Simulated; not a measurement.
Task: vertical energies of changing the electron count of CH4AlBO, SMILES [CH3][Al]1[BH][O]1, with the program, Python API. Give the script and its output. Use (for the species named): PBE, def2-SVPD basis, multiplicity 1, D4 dispersion.

```yaml
atoms:
  - { symbol: C, position_ang: [-0.8073, 1.1615, -0.3943] }
  - { symbol: Al, position_ang: [0.7352, 0.1083, 0.0638] }
  - { symbol: B, position_ang: [1.1512, -1.9104, 0.3490] }
  - { symbol: O, position_ang: [1.8817, -0.7864, 1.1301] }
  - { symbol: H, position_ang: [-1.3886, 0.7260, -1.2727] }
  - { symbol: H, position_ang: [-1.5333, 1.2834, 0.4689] }
  - { symbol: H, position_ang: [-0.5044, 2.2292, -0.6915] }
  - { symbol: H, position_ang: [0.5575, -2.8687, 0.2908] }
```

Script `run_ip.py`:
```python
# -*- coding: utf-8 -*-
'''Removing and adding an electron on CH4AlBO at fixed geometry.'''

import logging
import sys

import dft as az
from ase import Atoms

logging.basicConfig(stream=sys.stdout, format='[%(levelname)s] %(message)s')
log = logging.getLogger('run')
log.setLevel(logging.INFO)


def energy(molecule, charge=0, unpaired=0):
    calc = molecule.calculation().basis(gaussian='def2-SVPD').functional('pbe', dispersion='d4')
    if charge:
        calc = calc.charge(charge)
    if unpaired:
        calc = calc.spin('collinear', total=unpaired)
    report = calc.run(threads=1, backend='cpu').report
    if report['published_state_doubts']:
        print('  doubts:', report['published_state_doubts'])
    return report['free_energy_ev']

atoms = Atoms(['C', 'Al', 'B', 'O', 'H', 'H', 'H', 'H'], positions=[
    (-0.8073, 1.1615, -0.3943),
    (0.7352, 0.1083, 0.0638),
    (1.1512, -1.9104, 0.349),
    (1.8817, -0.7864, 1.1301),
    (-1.3886, 0.726, -1.2727),
    (-1.5333, 1.2834, 0.4689),
    (-0.5044, 2.2292, -0.6915),
    (0.5575, -2.8687, 0.2908),
])
molecule = az.Crystal.molecule_from_ase(atoms)

# delta-SCF style differences, no relaxation
parent = energy(molecule, 0, 0)
cation = energy(molecule, 1, 1)
log.info(f'E(N)   = {parent:.5f} eV')
log.info(f'E(N-1) = {cation:.5f} eV  (1 unpaired)')
log.info(f'vertical ionisation energy {cation - parent:.3f} eV')
anion = energy(molecule, -1, 1)
log.info(f'E(N+1) = {anion:.5f} eV  (1 unpaired)')
log.info(f'vertical electron affinity {parent - anion:.3f} eV' + ('' if anion < parent else ' (unbound in this basis)'))
log.info(f'fundamental gap IP - EA = {cation + anion - 2 * parent:.3f} eV')
```

```console
$ python run_ip.py
[INFO] E(N)   = -10407.71009 eV
[INFO] E(N-1) = -10400.84151 eV  (1 unpaired)
[INFO] vertical ionisation energy 6.869 eV
[INFO] E(N+1) = -10408.34575 eV  (1 unpaired)
[INFO] vertical electron affinity 0.636 eV
[INFO] fundamental gap IP - EA = 6.233 eV
```

At this unrelaxed geometry removing an electron costs 6.87 eV and adding one releases 0.64 eV.

Reading the output:
- Total energies depend on the basis set; only differences at equal settings carry meaning.
- The geometry is a force-field or estimated start, not a minimum of this method, and the basis set is short of its limit. All parts are taken at fixed geometry, without zero-point energy. At an unrelaxed start these energies can be a whole eV from those at the minimum, and a small affinity can change sign.
- Timing: 26 s on 1 thread of Arm Neoverse V1 (shared host), peak memory 0.29 GiB.
